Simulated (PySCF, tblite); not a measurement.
# C₂H₃ClF₂: metal-cation adducts

What do calculations give for the metal-cation adducts of C₂H₃ClF₂ (`CC(F)(F)Cl`)?

Programs: tblite 0.8.0 and PySCF 2.14.0, with routines of our own; each step states its level. All values are computed. Atoms count from 0.

## 1. The starting structure

8 atoms, charge 0, multiplicity 1; geometry from: start built from the parent or by distance geometry.

## 2. Optimising the geometry with GFN2-xTB

What the job is given:

```
{"job": {"kind": "relax", "xc": "GFN2-xTB", "basis": "xTB"}, "charge": 0, "multiplicity": 1}
C     -0.784300    -0.143800    -0.026200
C      0.665700     0.236100     0.059500
F      1.184500    -0.214400     1.300000
F      0.740900     1.598800    -0.105800
Cl     1.613000    -0.657900    -1.145100
H     -0.810600    -1.252500    -0.140600
H     -1.256500     0.365300    -0.915000
H     -1.334600     0.087200     0.923900
```

The run is started by

```sh
$ OMP_NUM_THREADS=1 python redox_run.py task.json out
```

The driver reads the jobs from task.json and runs them one after another.

The log of the run:

```text
step      E/eV     max force
  0    -539.29632    1.979
  1    -539.44217    1.361
  2    -539.54846    0.874
  3    -539.57246    0.520
  4    -539.59819    0.468
  5    -539.60414    0.366
  6    -539.60824    0.157
  7    -539.60989    0.124
  8    -539.61108    0.103
  9    -539.61168    0.086
 10    -539.61208    0.058
 11    -539.61246    0.058
 12    -539.61295    0.073
 13    -539.61348    0.081
 14    -539.61401    0.079
 15    -539.61447    0.075
 16    -539.61486    0.070
 17    -539.61526    0.075
 18    -539.61570    0.096
 19    -539.61618    0.092
 20    -539.61669    0.078
 21    -539.61725    0.086
 22    -539.61803    0.109
 23    -539.61928    0.167
 24    -539.62087    0.172
 25    -539.62217    0.126
 26    -539.62299    0.085
 27    -539.62341    0.069
 28    -539.62369    0.068
 29    -539.62388    0.040
 30    -539.62398    0.024
 31    -539.62404    0.025
 32    -539.62407    0.024
 33    -539.62410    0.011
 34    -539.62411    0.009
```

The steps of the relaxation: (not every step is listed)

| step | energy from step 0 (eV) | largest force (eV/Å) |
| --- | --- | --- |
| 0 | 0.0000 | 1.9793 |
| 1 | -0.1458 | 1.3606 |
| 2 | -0.2521 | 0.8744 |
| 3 | -0.2761 | 0.5198 |
| 4 | -0.3019 | 0.4682 |
| 5 | -0.3078 | 0.3663 |
| 6 | -0.3119 | 0.1570 |
| 7 | -0.3136 | 0.1241 |
| 8 | -0.3148 | 0.1030 |
| 10 | -0.3158 | 0.0581 |
| 12 | -0.3166 | 0.0729 |
| 14 | -0.3177 | 0.0787 |
| 16 | -0.3185 | 0.0697 |
| 18 | -0.3194 | 0.0965 |
| 20 | -0.3204 | 0.0777 |
| 22 | -0.3217 | 0.1094 |
| 24 | -0.3245 | 0.1722 |
| 26 | -0.3267 | 0.0846 |
| 28 | -0.3274 | 0.0677 |
| 29 | -0.3276 | 0.0396 |
| 30 | -0.3277 | 0.0240 |
| 31 | -0.3277 | 0.0249 |
| 32 | -0.3277 | 0.0244 |
| 33 | -0.3278 | 0.0108 |
| 34 | -0.3278 | 0.0086 |

Distances of close pairs at the start and the end, largest changes first:

| bond | before (Å) | after (Å) | change (Å) |
| --- | --- | --- | --- |
| C1–F2 | 1.418 | 1.347 | -0.071 |
| C0–H6 | 1.128 | 1.086 | -0.042 |
| C0–H7 | 1.122 | 1.089 | -0.033 |
| C0–H5 | 1.115 | 1.086 | -0.029 |
| C1–F3 | 1.375 | 1.347 | -0.028 |
| C1–Cl4 | 1.774 | 1.792 | +0.018 |
| C0–C1 | 1.501 | 1.508 | +0.007 |

The end geometry stands in the next job.

## 3. Infrared spectrum with GFN2-xTB

What the job is given:

```
{"job": {"kind": "ir", "xc": "GFN2-xTB", "basis": "xTB"}, "charge": 0, "multiplicity": 1}
C     -0.805183    -0.183871    -0.026968
C      0.649941     0.197596     0.077246
F      1.188502    -0.220707     1.238575
F      0.815840     1.533866     0.062365
Cl     1.623434    -0.491657    -1.260428
H     -0.899100    -1.264834     0.015852
H     -1.212209     0.185904    -0.963289
H     -1.343111     0.262527     0.807517
```

The log of the run:

```text
mode    cm-1     km/mol
  1     177.1      0.03
  2     275.1      2.43
  3     299.7      0.36
  4     388.7      0.05
  5     392.9     17.03
  6     493.4     20.74
  7     626.0     21.81
  8     868.7     72.02
  9     930.3     67.20
 10    1077.5    131.03
 11    1125.2    148.46
 12    1166.1    112.58
 13    1378.8     48.30
 14    1439.6      5.61
 15    1441.2     16.35
 16    3035.3      0.82
 17    3062.5      7.15
 18    3067.8      0.36
ZPE 127.079  H(298)-E 144.034  G(298)-E 50.615 kJ/mol  S 313.33 J/(mol K)
```

Which atoms move in the most intense modes:

| cm⁻¹ | km/mol | atoms |
| --- | --- | --- |
| 493 | 20.7 | F2 32 %, F3 32 %, C0 19 %, C1 12 % |
| 626 | 21.8 | C1 37 %, C0 14 %, H7 13 %, Cl4 12 % |
| 869 | 72.0 | C1 23 %, C0 19 %, F3 19 %, F2 19 % |
| 930 | 67.2 | C1 22 %, H5 19 %, H6 19 %, F2 14 % |
| 1078 | 131.0 | H7 36 %, C1 29 %, C0 19 % |
| 1125 | 148.5 | C1 49 %, H6 15 %, H5 14 %, C0 12 % |
| 1166 | 112.6 | C1 70 %, C0 11 % |
| 1379 | 48.3 | H5 26 %, H6 26 %, H7 25 %, C0 22 % |

## 4. Optimising the geometry at PBE0-D3(BJ)/def2-SVP

The job, as its differences from that of step 3:

```diff
@@ -1,2 +1,2 @@
-{"job": {"kind": "ir", "xc": "GFN2-xTB", "basis": "xTB"}, "charge": 0, "multiplicity": 1}
+{"job": {"xc": "PBE0", "basis": "def2-SVP", "d3": "d3bj", "grid": 1, "kind": "geom"}, "charge": 0, "multiplicity": 1}
 C     -0.805183    -0.183871    -0.026968
```

The log of the run:

```text
step   0  E = -737.12779587  max force = 0.012578
step   1  E = -737.12509614  max force = 0.017421
step   2  E = -737.12758399  max force = 0.005847
step   3  E = -737.12818765  max force = 0.002999
step   4  E = -737.12826469  max force = 0.001157
step   5  E = -737.12830848  max force = 0.001123
step   6  E = -737.12832825  max force = 0.001402
step   7  E = -737.12834193  max force = 0.000942
step   8  E = -737.12834428  max force = 0.000257
optimisation converged
```

Run time: 22 s. Hardware: 1 thread of Arm Neoverse V1, shared host.

The steps of the relaxation: (the energy doesn't fall at every step)

| step | energy from step 0 (eV) | largest force component (eV/Å) |
| --- | --- | --- |
| 0 | 0.0000 | 0.6468 |
| 1 | 0.0735 | 0.8958 |
| 2 | 0.0058 | 0.3007 |
| 3 | -0.0107 | 0.1542 |
| 4 | -0.0128 | 0.0595 |
| 5 | -0.0139 | 0.0577 |
| 6 | -0.0145 | 0.0721 |
| 7 | -0.0149 | 0.0484 |
| 8 | -0.0149 | 0.0132 |

Close pairs (by a distance rule), those that changed most:

| bond | before (Å) | after (Å) | change (Å) |
| --- | --- | --- | --- |
| C0–H5 | 1.086 | 1.097 | +0.011 |
| C0–H6 | 1.086 | 1.097 | +0.011 |
| C0–H7 | 1.089 | 1.099 | +0.011 |
| C1–F2 | 1.347 | 1.338 | -0.009 |
| C1–F3 | 1.347 | 1.338 | -0.008 |
| C0–C1 | 1.508 | 1.501 | -0.007 |
| C1–Cl4 | 1.792 | 1.788 | -0.004 |

The final coordinates are the input of the step that follows.

| at the end point | value |
| --- | --- |
| point group (found at 0.08 Å tolerance) | Cs |
| rotational constants (GHz, main isotopes) | 5.279, 3.241, 3.152 |
| dipole moment (D) | 2.10 |

## 5. Single point (C2H3ClF2): wB97X-D3(BJ)/def2-TZVP

Geometry: PBE0-D3(BJ)/def2-SVP.

What the job is given:

```
{"job": {"kind": "sp", "xc": "wB97X", "basis": "def2-TZVP", "d3": "d3bj", "grid": 2}, "charge": 0, "multiplicity": 1}
C     -0.419840    -0.567081    -0.410414
C      0.282996     0.500562     0.376457
F      0.210837     0.253476     1.689643
F     -0.277654     1.697631     0.168475
Cl     2.010574     0.614325    -0.071599
H      0.045166    -1.541113    -0.215302
H     -0.360444    -0.341172    -1.481990
H     -1.473208    -0.592715    -0.096808
```

The log of the run:

```text
coarse grid: 7832 points
cycle   1  E = -737.9495370590  dE =  7.649e-01  |g| = 8.910e-01  |ddm| = 2.051e+00
cycle   2  E = -737.9326253850  dE =  1.691e-02  |g| = 1.053e+00  |ddm| = 8.887e-01
cycle   3  E = -738.1045743857  dE = -1.719e-01  |g| = 4.772e-02  |ddm| = 4.196e-01
cycle   4  E = -738.1050547521  dE = -4.804e-04  |g| = 2.790e-02  |ddm| = 5.364e-02
cycle   5  E = -738.1052096535  dE = -1.549e-04  |g| = 6.032e-03  |ddm| = 2.149e-02
cycle   6  E = -738.1052231287  dE = -1.348e-05  |g| = 1.358e-03  |ddm| = 8.391e-03
cycle   7  E = -738.1052242669  dE = -1.138e-06  |g| = 5.400e-04  |ddm| = 3.121e-03
final grid: 73488 points
cycle   8  E = -738.1033269912  dE = -6.122e-05  |g| = 6.897e-03  |ddm| = 2.404e-02
cycle   9  E = -738.1033286656  dE = -1.674e-06  |g| = 5.136e-03  |ddm| = 5.301e-03
cycle  10  E = -738.1033315923  dE = -2.927e-06  |g| = 9.563e-04  |ddm| = 2.253e-03
cycle  11  E = -738.1033317122  dE = -1.199e-07  |g| = 1.237e-04  |ddm| = 4.701e-04
cycle  12  E = -738.1033317158  dE = -3.694e-09  |g| = 4.091e-05  |ddm| = 1.430e-04
converged SCF energy = -738.1033317158
```

Run time: 5.9 s. Hardware: 1 thread of Arm Neoverse V1, shared host.

## 6. Optimising the geometry with GFN2-xTB

This step treats C₂H₃AgClF₂+, `CC(F)(F)Cl.[Ag+]`.

What the job is given:

```
{"job": {"kind": "relax", "xc": "GFN2-xTB", "basis": "xTB"}, "charge": 1, "multiplicity": 1}
C     -0.403600    -0.573200    -0.415700
C      0.272300     0.509200     0.353400
F      0.228300     0.245900     1.692800
F     -0.280100     1.712300     0.147900
Cl     2.007300     0.610500    -0.060300
H      0.034200    -1.542800    -0.224100
H     -0.360000    -0.335300    -1.493000
H     -1.461800    -0.583700    -0.091800
Ag     0.305600     0.026000     3.796200
```

The log of the run:

```text
step      E/eV     max force
  0    -632.80456    2.345
  1    -632.90715    1.268
  2    -632.97568    0.666
  3    -632.99699    0.480
  4    -633.00950    0.365
  5    -633.02205    0.397
  6    -633.03208    0.269
  7    -633.03663    0.125
  8    -633.03792    0.085
  9    -633.03841    0.060
 10    -633.03881    0.059
 11    -633.03923    0.060
 12    -633.03978    0.076
 13    -633.04063    0.092
 14    -633.04206    0.129
 15    -633.04453    0.172
 16    -633.04884    0.266
 17    -633.05625    0.349
 18    -633.06868    0.384
 19    -633.08959    0.502
 20    -633.11862    0.547
 21    -633.13978    0.788
 22    -633.18082    0.806
 23    -633.22679    0.914
 24    -633.28449    0.998
 25    -633.35242    1.073
 26    -633.42739    1.298
 27    -633.52708    1.271
 28    -633.65879    2.167
 29    -633.71283    0.708
 30    -633.79065    0.577
 31    -633.82180    0.358
 32    -633.83943    0.359
 33    -633.85158    0.334
 34    -633.86625    0.283
 35    -633.87609    0.284
 36    -633.88281    0.269
 37    -633.88733    0.205
 38    -633.89120    0.166
 39    -633.89317    0.097
 40    -633.89403    0.073
 41    -633.89454    0.070
 42    -633.89513    0.068
 43    -633.89585    0.085
 44    -633.89655    0.097
 45    -633.89715    0.085
 46    -633.89764    0.062
 47    -633.89814    0.074
 48    -633.89872    0.069
 49    -633.89931    0.054
 50    -633.89975    0.045
 51    -633.90002    0.044
 52    -633.90022    0.039
 53    -633.90040    0.036
 54    -633.90054    0.027
 55    -633.90063    0.024
 56    -633.90069    0.020
 57    -633.90073    0.014
 58    -633.90075    0.008
```

Step by step: (not every step is listed)

| step | energy from step 0 (eV) | largest force (eV/Å) |
| --- | --- | --- |
| 0 | 0.0000 | 2.3447 |
| 1 | -0.1026 | 1.2676 |
| 2 | -0.1711 | 0.6664 |
| 3 | -0.1924 | 0.4799 |
| 4 | -0.2049 | 0.3651 |
| 5 | -0.2175 | 0.3973 |
| 6 | -0.2275 | 0.2690 |
| 7 | -0.2321 | 0.1252 |
| 8 | -0.2334 | 0.0852 |
| 12 | -0.2352 | 0.0758 |
| 16 | -0.2443 | 0.2665 |
| 20 | -0.3141 | 0.5474 |
| 24 | -0.4799 | 0.9980 |
| 28 | -0.8542 | 2.1665 |
| 32 | -1.0349 | 0.3594 |
| 36 | -1.0782 | 0.2690 |
| 40 | -1.0895 | 0.0734 |
| 44 | -1.0920 | 0.0971 |
| 48 | -1.0942 | 0.0687 |
| 52 | -1.0957 | 0.0393 |
| 53 | -1.0958 | 0.0364 |
| 54 | -1.0960 | 0.0269 |
| 55 | -1.0961 | 0.0242 |
| 56 | -1.0961 | 0.0196 |
| 57 | -1.0962 | 0.0139 |
| 58 | -1.0962 | 0.0082 |

Close pairs (by a distance rule), those that changed most:

| bond | before (Å) | after (Å) | change (Å) |
| --- | --- | --- | --- |
| Cl4–Ag8 | 4.256 | 2.488 | -1.768 |
| F2–Ag8 | 2.116 | 2.739 | +0.623 |
| C1–Cl4 | 1.787 | 1.820 | +0.034 |
| C0–H6 | 1.104 | 1.088 | -0.017 |
| C0–H7 | 1.107 | 1.091 | -0.015 |
| C1–F2 | 1.366 | 1.353 | -0.013 |
| C1–F3 | 1.340 | 1.352 | +0.013 |
| C0–H5 | 1.081 | 1.088 | +0.007 |

The next job starts from the end point, and lists it.

## 7. Harmonic vibrations with GFN2-xTB

What the job is given:

```
{"job": {"kind": "ir", "xc": "GFN2-xTB", "basis": "xTB"}, "charge": 1, "multiplicity": 1}
C     -0.400973    -0.507775    -0.629011
C      0.031783     0.113706     0.652629
F     -0.254545    -0.608955     1.759663
F     -0.522059     1.318730     0.917693
Cl     1.820015     0.423154     0.792085
H      0.044324    -1.494659    -0.735100
H     -0.109868     0.118716    -1.469017
H     -1.487860    -0.607444    -0.620329
Ag     1.221367     1.313230     3.036878
```

The log of the run:

```text
mode    cm-1     km/mol
  1      57.7      4.21
  2      86.3      2.75
  3     167.6      3.99
  4     174.9      0.02
  5     276.6      3.87
  6     314.4      1.50
  7     383.1      8.88
  8     384.6      0.01
  9     509.3     31.02
 10     586.2     64.93
 11     831.9     93.24
 12     888.4     97.86
 13    1047.6    141.55
 14    1093.6    145.14
 15    1174.3    102.34
 16    1374.5     94.08
 17    1404.6     16.06
 18    1405.8     31.69
 19    3015.0     17.91
 20    3051.9     13.81
 21    3055.0      8.06
ZPE 127.301  H(298)-E 150.100  G(298)-E 39.057 kJ/mol  S 372.44 J/(mol K)
```

Which atoms move in the most intense modes:

| cm⁻¹ | km/mol | atoms |
| --- | --- | --- |
| 586 | 64.9 | C1 46 %, H7 14 %, C0 11 %, F3 11 % |
| 832 | 93.2 | F2 23 %, F3 23 %, C0 20 %, C1 19 % |
| 888 | 97.9 | C1 29 %, F2 15 %, F3 15 %, H5 15 % |
| 1048 | 141.6 | H7 38 %, C1 21 %, C0 20 %, H6 11 % |
| 1094 | 145.1 | C1 40 %, H5 19 %, H6 18 %, C0 14 % |
| 1174 | 102.3 | C1 72 %, C0 12 % |
| 1374 | 94.1 | H7 26 %, H5 26 %, H6 26 %, C0 21 % |
| 1406 | 31.7 | H7 50 %, H6 29 %, H5 17 % |

## 8. Optimising the geometry at PBE0-D3(BJ)/def2-SVP

This step treats C2H3AgClF2+, `CC(F)(F)Cl.[Ag+]`.

The job, as its differences from that of step 7:

```diff
@@ -1,2 +1,2 @@
-{"job": {"kind": "ir", "xc": "GFN2-xTB", "basis": "xTB"}, "charge": 1, "multiplicity": 1}
+{"job": {"xc": "PBE0", "basis": "def2-SVP", "d3": "d3bj", "grid": 1, "kind": "geom"}, "charge": 1, "multiplicity": 1}
 C     -0.400973    -0.507775    -0.629011
```

The log of the run:

```text
step   0  E = -883.82571341  max force = 0.018592
step   1  E = -883.82914739  max force = 0.009710
step   2  E = -883.82913518  max force = 0.012647
step   3  E = -883.82994577  max force = 0.006864
step   4  E = -883.83016064  max force = 0.003485
step   5  E = -883.83026118  max force = 0.002690
step   6  E = -883.83026890  max force = 0.001342
step   7  E = -883.83029480  max force = 0.001279
step   8  E = -883.83030372  max force = 0.000493
step   9  E = -883.83028792  max force = 0.000298
step  10  E = -883.83029841  max force = 0.000218
step  11  E = -883.83029747  max force = 0.000122
step  12  E = -883.83029974  max force = 0.000082
optimisation converged
```

Run time: 86 s. Hardware: 1 thread of Arm Neoverse V1, shared host.

Relaxation path:

| step | energy from step 0 (eV) | largest force component (eV/Å) |
| --- | --- | --- |
| 0 | 0.0000 | 0.9560 |
| 1 | -0.0934 | 0.4993 |
| 2 | -0.0931 | 0.6503 |
| 3 | -0.1152 | 0.3530 |
| 4 | -0.1210 | 0.1792 |
| 5 | -0.1238 | 0.1383 |
| 6 | -0.1240 | 0.0690 |
| 7 | -0.1247 | 0.0658 |
| 8 | -0.1249 | 0.0254 |
| 9 | -0.1245 | 0.0153 |
| 10 | -0.1248 | 0.0112 |
| 11 | -0.1247 | 0.0063 |
| 12 | -0.1248 | 0.0042 |

Distances of close pairs at the start and the end, largest changes first:

| bond | before (Å) | after (Å) | change (Å) |
| --- | --- | --- | --- |
| C1–Cl4 | 1.820 | 1.895 | +0.075 |
| C1–F2 | 1.353 | 1.318 | -0.035 |
| C1–F3 | 1.352 | 1.322 | -0.031 |
| Cl4–Ag8 | 2.488 | 2.504 | +0.016 |
| C0–H7 | 1.091 | 1.101 | +0.009 |
| C0–H6 | 1.088 | 1.097 | +0.009 |
| C0–H5 | 1.088 | 1.097 | +0.009 |
| C0–C1 | 1.489 | 1.486 | -0.002 |

The final coordinates are the input of the step that follows.

| at the end point | value |
| --- | --- |
| point group (found at 0.08 Å tolerance) | C1 |
| rotational constants (GHz, main isotopes) | 3.729, 0.857, 0.796 |

## 9. Single point (C₂H₃AgClF₂+): wB97X-D3(BJ)/def2-TZVP

Geometry: PBE0-D3(BJ)/def2-SVP.

What the job is given:

```
{"job": {"kind": "sp", "xc": "wB97X", "basis": "def2-TZVP", "d3": "d3bj", "grid": 2}, "charge": 1, "multiplicity": 1}
C     -0.290095    -0.414925    -0.724303
C     -0.142265     0.041620     0.682371
F     -0.472276    -0.857120     1.588249
F     -0.777740     1.165825     0.963198
Cl     1.681257     0.428349     1.023107
H      0.287872    -1.332519    -0.889737
H      0.033281     0.371537    -1.417142
H     -1.358729    -0.625043    -0.884895
Ag     1.409265     1.311527     3.350667
```

The log of the run:

```text
coarse grid: 42904 points
cycle   1  E = -882.3825669092  dE = -7.498e+00  |g| = 3.414e+00  |ddm| = 6.441e+00
cycle   2  E = -840.2890307421  dE =  4.209e+01  |g| = 8.443e+00  |ddm| = 1.922e+01
cycle   3  E = -882.9873857996  dE = -4.270e+01  |g| = 2.090e+00  |ddm| = 1.909e+01
cycle   4  E = -884.6793879331  dE = -1.692e+00  |g| = 1.100e+00  |ddm| = 4.492e+00
cycle   5  E = -884.8556039963  dE = -1.762e-01  |g| = 4.142e-01  |ddm| = 7.566e-01
cycle   6  E = -884.8818607896  dE = -2.626e-02  |g| = 1.775e-01  |ddm| = 2.497e-01
cycle   7  E = -884.8888382750  dE = -6.977e-03  |g| = 9.091e-02  |ddm| = 1.187e-01
cycle   8  E = -884.8909715897  dE = -2.133e-03  |g| = 1.895e-02  |ddm| = 1.129e-01
cycle   9  E = -884.8910478716  dE = -7.628e-05  |g| = 4.138e-03  |ddm| = 1.682e-02
cycle  10  E = -884.8910577028  dE = -9.831e-06  |g| = 1.341e-03  |ddm| = 8.320e-03
final grid: 87928 points
cycle  11  E = -884.8910954716  dE = -8.974e-07  |g| = 8.287e-04  |ddm| = 2.818e-03
cycle  12  E = -884.8910956230  dE = -1.514e-07  |g| = 7.527e-04  |ddm| = 1.144e-03
cycle  13  E = -884.8910957181  dE = -9.516e-08  |g| = 1.152e-04  |ddm| = 4.620e-04
cycle  14  E = -884.8910957332  dE = -1.508e-08  |g| = 7.467e-05  |ddm| = 3.709e-04
cycle  15  E = -884.8910957353  dE = -2.140e-09  |g| = 1.688e-05  |ddm| = 1.259e-04
converged SCF energy = -884.8910957353
```

Wall time 17 s (1 thread of Arm Neoverse V1, shared host); peak memory 1 GiB.

## 10. Relaxing the molecule with GFN2-xTB

This step treats C₂H₃ClF₂Li+, `CC(F)(F)Cl.[Li+]`.

What the job is given:

```
{"job": {"kind": "relax", "xc": "GFN2-xTB", "basis": "xTB"}, "charge": 1, "multiplicity": 1}
C     -0.403600    -0.573200    -0.415700
C      0.272300     0.509200     0.353400
F      0.228300     0.245900     1.692800
F     -0.280100     1.712300     0.147900
Cl     2.007300     0.610500    -0.060300
H      0.034200    -1.542800    -0.224100
H     -0.360000    -0.335300    -1.493000
H     -1.461800    -0.583700    -0.091800
Li     0.298400     0.044500     3.618800
```

The log of the run:

```text
step      E/eV     max force
  0    -536.38848    2.017
  1    -536.49509    0.996
  2    -536.55182    0.553
  3    -536.58040    0.496
  4    -536.59660    0.368
  5    -536.60329    0.255
  6    -536.60811    0.248
  7    -536.61562    0.302
  8    -536.61999    0.246
  9    -536.62253    0.177
 10    -536.62664    0.124
 11    -536.62918    0.136
 12    -536.63016    0.122
 13    -536.63082    0.101
 14    -536.63195    0.092
 15    -536.63302    0.114
 16    -536.63417    0.098
 17    -536.63532    0.101
 18    -536.63668    0.128
 19    -536.63848    0.145
 20    -536.64112    0.174
 21    -536.64477    0.224
 22    -536.64898    0.267
 23    -536.65339    0.242
 24    -536.65788    0.219
 25    -536.66265    0.290
 26    -536.66842    0.333
 27    -536.67659    0.355
 28    -536.68837    0.424
 29    -536.69785    0.526
 30    -536.72237    0.568
 31    -536.76076    0.484
 32    -536.80691    0.602
 33    -536.83107    0.508
 34    -536.84669    0.478
 35    -536.86369    0.268
 36    -536.86795    0.467
 37    -536.87741    0.208
 38    -536.88118    0.153
 39    -536.88489    0.106
 40    -536.88687    0.079
 41    -536.88752    0.056
 42    -536.88791    0.039
 43    -536.88804    0.025
 44    -536.88811    0.019
 45    -536.88816    0.015
 46    -536.88819    0.015
 47    -536.88823    0.016
 48    -536.88829    0.020
 49    -536.88836    0.026
 50    -536.88843    0.020
 51    -536.88847    0.019
 52    -536.88852    0.016
 53    -536.88858    0.022
 54    -536.88864    0.029
 55    -536.88870    0.028
 56    -536.88876    0.022
 57    -536.88884    0.022
 58    -536.88894    0.030
 59    -536.88904    0.036
 60    -536.88913    0.033
 61    -536.88923    0.026
 62    -536.88931    0.019
 63    -536.88936    0.012
 64    -536.88937    0.008
```

Relaxation path: (not every step is listed)

| step | energy from step 0 (eV) | largest force (eV/Å) |
| --- | --- | --- |
| 0 | 0.0000 | 2.0173 |
| 1 | -0.1066 | 0.9965 |
| 2 | -0.1633 | 0.5532 |
| 3 | -0.1919 | 0.4960 |
| 4 | -0.2081 | 0.3683 |
| 5 | -0.2148 | 0.2548 |
| 6 | -0.2196 | 0.2484 |
| 7 | -0.2271 | 0.3015 |
| 8 | -0.2315 | 0.2459 |
| 13 | -0.2423 | 0.1014 |
| 18 | -0.2482 | 0.1279 |
| 23 | -0.2649 | 0.2421 |
| 28 | -0.2999 | 0.4239 |
| 33 | -0.4426 | 0.5085 |
| 38 | -0.4927 | 0.1525 |
| 43 | -0.4996 | 0.0245 |
| 48 | -0.4998 | 0.0199 |
| 53 | -0.5001 | 0.0217 |
| 58 | -0.5005 | 0.0299 |
| 59 | -0.5006 | 0.0356 |
| 60 | -0.5007 | 0.0333 |
| 61 | -0.5008 | 0.0259 |
| 62 | -0.5008 | 0.0193 |
| 63 | -0.5009 | 0.0117 |
| 64 | -0.5009 | 0.0081 |

Close pairs (by a distance rule), those that changed most:

| bond | before (Å) | after (Å) | change (Å) |
| --- | --- | --- | --- |
| F3–Li8 | 3.894 | 1.992 | -1.902 |
| Cl4–Li8 | 4.096 | 2.442 | -1.654 |
| C1–Li8 | 3.298 | 2.264 | -1.034 |
| F2–Li8 | 1.938 | 1.977 | +0.040 |
| C1–F3 | 1.340 | 1.375 | +0.036 |
| C1–Cl4 | 1.787 | 1.755 | -0.032 |
| C0–H7 | 1.107 | 1.091 | -0.016 |
| C0–H6 | 1.104 | 1.089 | -0.015 |

The end geometry stands in the next job.

(Continued in part 2 of 2.)
